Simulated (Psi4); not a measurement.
# A workflow on SnH2ClO2 (SMILES [OH][Sn]([OH])[Cl]), part 2 of 2

Psi4 1.11. Earlier steps stand in the parts before.

### 5 The singlet anion: a single-point energy at MP2/def2-SVPD (density fitting, core potential, density fitting for correlation) (run 4)

The input, calc.dat:

```
memory 1.6 GB

molecule {
  -1 1
  O
  Sn 1 r2
  O 2 r3 1 a3
  Cl 2 r4 3 a4 1 d4
  H 1 r5 2 a5 3 d5
  H 3 r6 2 a6 1 d6

  r2 = 2.000731
  r3 = 1.993061
  a3 = 100.92775
  r4 = 2.384628
  a4 = 109.00581
  d4 = -115.75277
  r5 = 0.968977
  a5 = 115.62186
  d5 = -164.89742
  r6 = 0.971435
  a6 = 111.04691
  d6 = -8.21279
  symmetry c1
}

set {
  basis def2-SVPD
  num_frozen_docc 11
}

E, wfn = energy("mp2", return_wfn=True)
```

Launch:

```console
psi4 -i calc.dat -o calc.out -n 1
```

calc.out:

```text
[...]
    !!!  WARNING: ECP capability is in beta. Please check occupations closely.  !!!
[...]
  Running in c1 symmetry.
[...]
  Nuclear repulsion =  252.514947883522836
[...]
  Multiplicity = 1
[...]
  Nalpha       = 29
  Nbeta        = 29
[...]
    Number of basis functions: 121
[...]
   @DF-RHF iter   1:  -823.28043475962556   -1.98153e+00   7.07495e-03 ADIIS/DIIS
[...]
   @DF-RHF iter  13:  -823.61788721204914   -4.77485e-12   3.23956e-09 DIIS
[...]
    Orbital Energies [Eh]
    ---------------------
    Doubly Occupied:
       1A   -104.593369     2A    -20.368449     3A    -20.366306
       4A    -10.355001     5A     -7.829097     6A     -7.827458
       7A     -7.827388     8A     -5.678845     9A     -3.869583
      10A     -3.867089    11A     -3.863564    12A     -1.169330
      13A     -1.156302    14A     -1.135243    15A     -1.133055
      16A     -1.129267    17A     -1.085777    18A     -1.058905
      19A     -0.874944    20A     -0.506242    21A     -0.467183
      22A     -0.391717    23A     -0.334827    24A     -0.332442
      25A     -0.312450    26A     -0.308061    27A     -0.274730
      28A     -0.273315    29A     -0.104450
[...]
  @DF-RHF Final Energy:  -823.61788721204914
   => Energetics <=
    Nuclear Repulsion Energy =            252.5149478835228365
    One-Electron Energy =               -1735.2768966633823311
    Two-Electron Energy =                 659.1440615678103541
    Total Energy =                       -823.6178872120491405
[...]
 Multipole Moments:
 ------------------------------------------------------------------------------------
     Multipole            Electronic (a.u.)      Nuclear  (a.u.)        Total (a.u.)
 ------------------------------------------------------------------------------------
 L = 1.  Multiply by 2.5417464519 to convert [e a0] to [Debye]
 Dipole X            :        -25.1542417           24.8689106           -0.2853311
 Dipole Y            :          2.5078440           -2.3200319            0.1878120
 Dipole Z            :          2.9140945           -3.5631113           -0.6490168
 Magnitude           :                                                    0.7334235
[...]
```

Run time: 4.8 s. Hardware: 1 thread of Intel Xeon Platinum 8259CL at 2.50GHz (Skylake/Cascade Lake), shared host; peak memory 0.26 GiB.

### 6 The singlet anion: a geometry optimisation at MP2/def2-SVPD (density fitting, core potential, density fitting for correlation) (run 5)

The input, calc.py:

```python
import psi4

psi4.set_memory('1600 MB')
psi4.set_num_threads(1)
psi4.set_output_file('clh2o2sn.out', False)

mol = psi4.geometry("""
-1 1
O     -0.452986     1.429083    -0.128738
Sn     0.366591    -0.314055    -0.669746
O      1.335051    -0.810581     0.999936
Cl    -1.342849    -1.924217    -1.084046
H     -1.160204     1.756257    -0.704687
H      1.319550    -0.081822     1.642086
symmetry c1
""")

psi4.set_options({
    'geom_maxiter': 50,
    'num_frozen_docc': 11,
})

energy_value, wavefunction = psi4.optimize("mp2/def2-SVPD", molecule=mol, return_wfn=True)
print(f'mp2/def2-SVPD energy: {energy_value:.10f} Eh')
print(mol.to_string(dtype='xyz', units='Angstrom'))
```

Launch:

```console
python calc.py
```

clh2o2sn.out, shortened:

```text
[...]
    !!!  WARNING: ECP capability is in beta. Please check occupations closely.  !!!
[...]
  Running in c1 symmetry.
[...]
  Nuclear repulsion =  252.514934513941881
[...]
  Multiplicity = 1
[...]
  Nalpha       = 29
  Nbeta        = 29
[...]
    Number of basis functions: 121
[...]
   @DF-RHF iter   1:  -823.28197856815984   -2.01456e+00   7.04838e-03 ADIIS/DIIS
[...]
    !!!  WARNING: ECP capability is in beta. Please check occupations closely.  !!!
[...]
   @DF-RHF iter  11:  -823.64784437499293    4.54747e-13   5.70101e-11 DIIS
[...]
  @DF-RHF Final Energy:  -823.64784437499293
   => Energetics <=
    Nuclear Repulsion Energy =            245.2852454946768148
    One-Electron Energy =               -1720.9759875081522296
    Two-Electron Energy =                 652.0428976384823727
    Total Energy =                       -823.6478443749929284
[...]
 Multipole Moments:
 ------------------------------------------------------------------------------------
     Multipole            Electronic (a.u.)      Nuclear  (a.u.)        Total (a.u.)
 ------------------------------------------------------------------------------------
 L = 1.  Multiply by 2.5417464519 to convert [e a0] to [Debye]
 Dipole X            :         32.6140341          -32.0358682            0.5781659
 Dipole Y            :          6.5986250           -6.3148736            0.2837514
 Dipole Z            :        -20.8708500           20.2688389           -0.6020111
 Magnitude           :                                                    0.8815940
[...]
  -Total Gradient:
     Atom            X                  Y                   Z
    ------   -----------------  -----------------  -----------------
       1       -0.000001545313    -0.000032918830    -0.000005731749
       2       -0.000047429679    -0.000006044773     0.000016380765
       3        0.000009679585    -0.000010769846     0.000003948194
       4        0.000042520213     0.000022970081    -0.000003497217
       5        0.000005415702     0.000016013864     0.000005953860
       6       -0.000008640502     0.000010749487    -0.000017053852
[...]
    Final optimized geometry and variables:
    Molecular point group: c1
    Full point group: C1
    Geometry (in Angstrom), charge = -1, multiplicity = 1:
    O           -0.593867839389     1.849660342425     0.286575945344
[...]
```

The script printed:

```text
Optimizer: Optimization complete!
mp2/def2-SVPD energy: -824.3277280381 Eh
6
-1 1 ClH2O2Sn
O                    -0.593867839389     1.849660342425     0.286575945344
Sn                    0.455988382103     0.126045854561    -0.245461605149
O                     1.117599783856    -0.279218392252     1.680401187595
Cl                   -1.773557659547    -1.200273519647    -0.135875011560
H                    -1.524498061605     1.599098241159     0.391563707019
H                     0.500726956142     0.127319990955     2.308457376402
```

Run time: 2.1 min. Hardware: 1 thread of Intel Xeon Platinum 8259CL at 2.50GHz (Skylake/Cascade Lake), shared host; peak memory 0.43 GiB.

Step by step:

| step | energy from the first frame kept (eV) | largest force (eV/Å) |
| --- | --- | --- |
| 0 | 0.0000 | 3.9721 |
| 1 | -0.6456 | 0.7394 |
| 2 | -0.7186 | 0.2640 |
| 3 | -0.7576 | 0.1863 |
| 4 | -0.7757 | 0.0807 |
| 5 | -0.7873 | 0.1020 |
| 6 | -0.8115 | 0.2094 |
| 7 | -0.8187 | 0.0884 |
| 8 | -0.8217 | 0.0373 |
| 9 | -0.8225 | 0.0419 |
| 10 | -0.8229 | 0.0161 |
| 11 | -0.8230 | 0.0150 |
| 12 | -0.8231 | 0.0161 |
| 13 | -0.8231 | 0.0066 |
| 14 | -0.8231 | 0.0026 |

After the run. Bond lengths: O1–Sn2 2.087 Å, Sn2–O3 2.076 Å, Sn2–Cl4 2.597 Å, O1–H5 0.969 Å, O3–H6 0.970 Å. Angles: O1–Sn2–O3 94.9°, O1–Sn2–Cl4 88.8°, O3–Sn2–Cl4 97.7°, Sn2–O1–H5 107.3°, Sn2–O3–H6 108.4°.

### 7 Results

What follows sums up all 2 parts.

| quantity | value |
| --- | --- |
| run 1, UMP2/def2-SVPD: total energy at the end | -824.20168 Eh |
| run 1, UMP2/def2-SVPD: HOMO energy (Hartree–Fock orbitals) (highest over α and β) | -10.44 eV |
| run 1, UMP2/def2-SVPD: LUMO energy (Hartree–Fock orbitals) (lowest over α and β) | -1.10 eV |
| run 1, UMP2/def2-SVPD: correlation energy (11 core orbitals frozen) | -653.4 mEh |
| run 1, UMP2/def2-SVPD: ⟨S²⟩ of the reference determinant | 0.764 |
| singlet cation, run 2: total energy | -823.86114 Eh |
| singlet cation, run 2: HOMO energy (Hartree–Fock orbitals) | -18.43 eV |
| singlet cation, run 2: LUMO energy (Hartree–Fock orbitals) | -8.70 eV |
| singlet cation, run 2: HOMO–LUMO gap (Hartree–Fock orbitals) | 9.73 eV |
| singlet cation, run 2: correlation energy (11 core orbitals frozen) | -665.5 mEh |
| singlet cation, run 3: total energy at the end | -823.90156 Eh |
| singlet cation, run 3: correlation energy (11 core orbitals frozen) | -652.2 mEh |
| singlet anion, run 4: total energy | -824.29748 Eh |
| singlet anion, run 4: HOMO energy (Hartree–Fock orbitals) | -2.84 eV |
| singlet anion, run 4: LUMO energy (Hartree–Fock orbitals) | 5.49 eV |
| singlet anion, run 4: HOMO–LUMO gap (to an unbound level, set by the basis) | 8.33 eV |
| singlet anion, run 4: correlation energy (11 core orbitals frozen) | -679.6 mEh |
| singlet anion, run 5: total energy at the end | -824.32773 Eh |
| singlet anion, run 5: correlation energy (11 core orbitals frozen) | -679.9 mEh |
| adiabatic electron affinity (to the singlet anion, no zero-point term) | 3.430 eV |
| adiabatic ionisation energy (to the singlet cation, no zero-point term) | 8.167 eV |

The adiabatic electron affinity (to the singlet anion, no zero-point term) is 3.43 eV (79 kcal/mol). The adiabatic ionisation energy (to the singlet cation, no zero-point term) is 8.17 eV (188 kcal/mol). The optimisation (run 1, UMP2/def2-SVPD) took 9 steps and changed the energy by -0.039 eV. The optimisation (singlet cation, run 3) took 9 steps and changed the energy by -1.100 eV. The optimisation (singlet anion, run 5) took 15 steps and changed the energy by -0.823 eV.
